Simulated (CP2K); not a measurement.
# A workflow on C3H6F2Si (SMILES F/C=C(\[SiH3])CF)

Aim: a series of 8 runs (AM1) of C3H6F2Si. 

The calculation is run with CP2K 2026.2.

5 further runs of the same task are left out: 1 that didn't finish, 4 set aside as unsound or not needed.

## 1. Starting point

The species is C3H6F2Si (12 atoms), meant as a singlet with charge 0. As SMILES, `F/C=C(\[SiH3])CF`. One bond was lengthened or shortened from a relaxed shape. The run starts from this shape.

Bond lengths: F1–C2 1.293 Å, C2–C3 1.336 Å, C3–Si4 1.767 Å, C3–C5 1.534 Å, C5–F6 1.385 Å, C2–H7 1.106 Å, Si4–H8 1.498 Å, Si4–H9 1.509 Å, Si4–H10 1.432 Å, C5–H11 1.087 Å, C5–H12 0.913 Å. Some angles: F1–C2–C3 121.5°, C2–C3–Si4 126.6°, C2–C3–C5 120.7°, Si4–C3–C5 112.7°, C3–C5–F6 110.4°, F1–C2–H7 111.9°, C3–C2–H7 126.5°, C3–Si4–H8 110.0°, C3–Si4–H9 109.4°, C3–Si4–H10 113.1°.

## 2. A structure relaxation at AM1 (held atoms (12, 5), held value 0.913 angstrom, restraint k 0.5 a.u.) (run 1)

The input, molecule.xyz:

```xyz
12

F     -1.636086     1.087375     1.394583
C     -0.381386     0.952875     1.111383
C      0.024714     0.221875     0.069183
Si    -1.006086    -0.626625    -1.088717
C      1.518914     0.029375    -0.218117
F      2.281914     0.719375     0.709183
H      0.264714     1.484175     1.834683
H     -1.874586    -1.616025    -0.373917
H     -1.936886     0.360175    -1.749017
H     -0.264086    -1.354325    -2.074517
H      1.795314    -1.018125    -0.124917
H      1.761500     0.374300    -1.027900
```

The input, job.inp:

```
&FORCE_EVAL
    METHOD QUICKSTEP
    &DFT
        CHARGE 0
        MULTIPLICITY 1
        &QS
            METHOD AM1
            EPS_DEFAULT 1.0E-10
            &SE
                &COULOMB
                    CUTOFF [angstrom] 50
                    RC_RANGE [angstrom] 0
                &END
                &EXCHANGE
                    CUTOFF [angstrom] 50
                    RC_RANGE [angstrom] 0
                &END
            &END
        &END
        &POISSON
            PERIODIC NONE
            POISSON_SOLVER ANALYTIC
        &END
        &SCF
            SCF_GUESS ATOMIC
            EPS_SCF 1.0E-07
            MAX_SCF 100
            ADDED_MOS 2
            &DIAGONALIZATION
                ALGORITHM STANDARD
            &END
            &MIXING
                METHOD DIRECT_P_MIXING
                ALPHA 0.4
            &END
        &END
        &PRINT
            &MOMENTS
                PERIODIC F
                REFERENCE COM
                MAX_MOMENT 1
            &END
            &MULLIKEN OFF
            &END
            &HIRSHFELD OFF
            &END
        &END
    &END
    &SUBSYS
        &CELL
            ABC [angstrom] 20.2 19.1 19.9
            PERIODIC NONE
        &END
        &TOPOLOGY
            COORD_FILE_NAME molecule.xyz
            COORD_FILE_FORMAT XYZ
            &CENTER_COORDINATES
            &END
        &END
        &COLVAR
            &DISTANCE
                ATOMS 12 5
            &END
        &END
    &END
&END

&MOTION
    &GEO_OPT
        OPTIMIZER BFGS
        MAX_ITER 100
        MAX_FORCE 0.001
        RMS_FORCE 6.7E-04
    &END
    &CONSTRAINT
        &COLLECTIVE
            COLVAR 1
            INTERMOLECULAR T
            TARGET [angstrom] 0.9130
            &RESTRAINT
                K 0.5
            &END
        &END
    &END
    &PRINT
        &TRAJECTORY
            &EACH
                GEO_OPT 1
            &END
        &END
        &FORCES ON
            &EACH
                GEO_OPT 1
            &END
        &END
        &RESTART OFF
        &END
        &RESTART_HISTORY OFF
        &END
    &END
&END

&GLOBAL
    PROJECT_NAME job
    RUN_TYPE GEO_OPT
    PRINT_LEVEL LOW
&END
```

On the command line:

```
$ OMP_NUM_THREADS=1 cp2k.psmp -i job.inp -o job.out
```

Log:

```text
CP2K| version string:                                       CP2K version 2026.2
[...]
 GLOBAL| Method name                                                        CP2K
[...]
 GLOBAL| Run type                                                        GEO_OPT
[...]
                             - Atoms:                                         12
[...]
                             - Spherical basis functions:                     30
[...]
 Number of electrons:                                                         36
[...]
     1 P_Mix/Diag. 0.40E+00    0.0     0.75768225       -47.8419512141 -4.78E+01
[...]
  *** SCF run converged in    20 steps ***
[...]
 ENERGY| Total FORCE_EVAL ( QS ) energy [hartree]            -55.840548703399620
[...]
 OPT| Step number                                                              0
[...]
 OPT| Total energy [hartree]                                      -55.8405487034
[...]
 OPT| Step number                                                             11
[...]
 OPT| Total energy [hartree]                                      -55.8638595632
[...]
    10 DIIS/Diag.  0.49E-07    0.0     0.00000005       -55.8716438669 -8.53E-14
  *** SCF run converged in    10 steps ***
  Core-core repulsion energy [eV]:                           3010.18027267815705
  Core Hamiltonian energy [eV]:                             -2451.64272208711645
  Two-electron integral energy [eV]:                        -4157.76459709925439
  Electronic energy [eV]:                                   -4530.52502063674365
  Total energy [eV]:                                        -1520.34474795858637
  Atomic reference energy [eV]:                              1516.53499445392140
  Heat of formation [kcal/mol]:                               -87.85500988280752
[...]
 ENERGY| Total FORCE_EVAL ( QS ) energy [hartree]            -55.863861365040712
[...]
```

It took 0.58 s on 1 thread of Arm Neoverse V1, shared host.

Steps, from the record of the run:

```csv
step,energy from the first frame kept (eV)
1,0.0000
2,-0.5644
3,-0.5752
4,-0.5835
5,-0.5842
6,-0.5847
7,-0.5851
8,-0.5853
9,-0.5855
10,-0.5856
11,-0.5857
12,-0.5857
13,-0.5857
```

After the run. Bond lengths: F1–C2 1.348 Å, C2–C3 1.347 Å, C3–Si4 1.775 Å, C3–C5 1.506 Å, C5–F6 1.391 Å, C2–H7 1.107 Å, Si4–H8 1.463 Å, Si4–H9 1.463 Å, Si4–H10 1.462 Å, C5–H11 1.138 Å, C5–H12 0.979 Å. Some angles: F1–C2–C3 122.8°, C2–C3–Si4 124.6°, C2–C3–C5 120.2°, Si4–C3–C5 115.2°, C3–C5–F6 113.4°, F1–C2–H7 113.3°, C3–C2–H7 123.9°, C3–Si4–H8 111.0°, C3–Si4–H9 111.0°, C3–Si4–H10 109.6°.

## 3. A geometry optimisation at AM1 (held atoms (12, 5), held value 0.9882 angstrom, restraint k 0.5 a.u.) (run 2)

The input, molecule.xyz:

```xyz
12

F     -1.656067     1.058965     1.461281
C     -0.401367     0.924465     1.178081
C      0.004733     0.193465     0.135881
Si    -1.026067    -0.655035    -1.022019
C      1.498933     0.000965    -0.151419
F      2.261933     0.690965     0.775881
H      0.244733     1.455765     1.901381
H     -1.894567    -1.644435    -0.307219
H     -1.956867     0.331765    -1.682319
H     -0.284067    -1.382735    -2.007819
H      1.775333    -1.046535    -0.058219
H      1.761500     0.374300    -1.027900
```

The input, molecule.inp:

```
&FORCE_EVAL
    METHOD Quickstep
    &DFT
        ! Quickstep
        &QS
            METHOD AM1
            EPS_DEFAULT 1.0E-10
            &SE
                &COULOMB
                    CUTOFF [angstrom] 50
                    RC_RANGE [angstrom] 0
                &END COULOMB
                &EXCHANGE
                    CUTOFF [angstrom] 50
                    RC_RANGE [angstrom] 0
                &END EXCHANGE
            &END SE
        &END QS
        &POISSON
            PERIODIC NONE
            POISSON_SOLVER ANALYTIC
        &END POISSON
        &SCF
            SCF_GUESS ATOMIC
            EPS_SCF 1.0E-07
            MAX_SCF 100
            ADDED_MOS 2
            &DIAGONALIZATION
                ALGORITHM STANDARD
            &END DIAGONALIZATION
            &MIXING
                METHOD DIRECT_P_MIXING
                ALPHA 0.4
            &END MIXING
        &END SCF
        &PRINT
            &MOMENTS
                PERIODIC F
                REFERENCE COM
                MAX_MOMENT 1
            &END MOMENTS
            &MULLIKEN OFF
            &END MULLIKEN
            &HIRSHFELD OFF
            &END HIRSHFELD
        &END PRINT
    &END DFT
    &SUBSYS
        &CELL
            ABC 20.2 19.1 19.9
            PERIODIC NONE
        &END CELL
        &TOPOLOGY
            COORD_FILE_NAME molecule.xyz
            COORD_FILE_FORMAT XYZ
            &CENTER_COORDINATES
            &END CENTER_COORDINATES
        &END TOPOLOGY
        &COLVAR
            &DISTANCE
                ATOMS 12 5
            &END DISTANCE
        &END COLVAR
    &END SUBSYS
&END FORCE_EVAL

! ionic moves
&MOTION
    &GEO_OPT
        OPTIMIZER BFGS
        MAX_ITER 100
        MAX_FORCE 0.001
        RMS_FORCE 6.7E-04
    &END GEO_OPT
    &CONSTRAINT
        &COLLECTIVE
            COLVAR 1
            INTERMOLECULAR T
            TARGET [angstrom] 0.9882
            &RESTRAINT
                K 0.5
            &END RESTRAINT
        &END COLLECTIVE
    &END CONSTRAINT
    ! extra output
    &PRINT
        &TRAJECTORY
            &EACH
                GEO_OPT 1
            &END EACH
        &END TRAJECTORY
        &FORCES ON
            &EACH
                GEO_OPT 1
            &END EACH
        &END FORCES
        &RESTART OFF
        &END RESTART
        &RESTART_HISTORY OFF
        &END RESTART_HISTORY
    &END PRINT
&END MOTION

&GLOBAL
    PROJECT_NAME molecule
    RUN_TYPE GEO_OPT
    PRINT_LEVEL LOW
&END GLOBAL
```

On the command line:

```
$ OMP_NUM_THREADS=1 cp2k.psmp -i molecule.inp -o molecule.out
```

Log:

```text
CP2K| version string:                                       CP2K version 2026.2
[...]
 GLOBAL| Method name                                                        CP2K
[...]
 GLOBAL| Run type                                                        GEO_OPT
[...]
                             - Atoms:                                         12
[...]
                             - Spherical basis functions:                     30
[...]
 Number of electrons:                                                         36
[...]
     1 P_Mix/Diag. 0.40E+00    0.0     0.75310616       -47.8950856237 -4.79E+01
[...]
  *** SCF run converged in    20 steps ***
[...]
 ENERGY| Total FORCE_EVAL ( QS ) energy [hartree]            -55.863722218031697
[...]
 OPT| Step number                                                              0
[...]
 OPT| Total energy [hartree]                                      -55.8637222180
[...]
 OPT| Step number                                                             14
[...]
 OPT| Total energy [hartree]                                      -55.8779840873
[...]
     8 DIIS/Diag.  0.50E-07    0.0     0.00000005       -55.8808051518 -3.55E-13
  *** SCF run converged in     8 steps ***
  Core-core repulsion energy [eV]:                           3007.52749257295091
  Core Hamiltonian energy [eV]:                             -2451.33655565932122
  Two-electron integral energy [eV]:                        -4153.56995222330261
  Electronic energy [eV]:                                   -4528.12153177097298
  Total energy [eV]:                                        -1520.59403919802185
  Atomic reference energy [eV]:                              1516.53499445392140
  Heat of formation [kcal/mol]:                               -93.60380288935717
[...]
 ENERGY| Total FORCE_EVAL ( QS ) energy [hartree]            -55.877984453439176
[...]
```

It took 0.62 s on 1 thread of Arm Neoverse V1, shared host.

The path in brief:

```csv
step,energy from the first frame kept (eV)
1,0.0000
2,-0.3123
3,-0.3201
4,-0.3223
5,-0.3230
6,-0.3235
7,-0.3238
8,-0.3240
9,-0.3242
10,-0.3243
11,-0.3244
12,-0.3244
13,-0.3244
14,-0.3245
15,-0.3245
16,-0.3245
```

After the run. Bond lengths: F1–C2 1.347 Å, C2–C3 1.347 Å, C3–Si4 1.776 Å, C3–C5 1.503 Å, C5–F6 1.388 Å, C2–H7 1.107 Å, Si4–H8 1.463 Å, Si4–H9 1.463 Å, Si4–H10 1.463 Å, C5–H11 1.135 Å, C5–H12 1.028 Å. Some angles: F1–C2–C3 123.0°, C2–C3–Si4 124.8°, C2–C3–C5 120.1°, Si4–C3–C5 115.1°, C3–C5–F6 113.8°, F1–C2–H7 113.3°, C3–C2–H7 123.7°, C3–Si4–H8 111.1°, C3–Si4–H9 111.1°, C3–Si4–H10 109.6°.

Runs 3 to 6 aren't shown in full; the table further down has their settings and results.

[end of part 1 of 2]
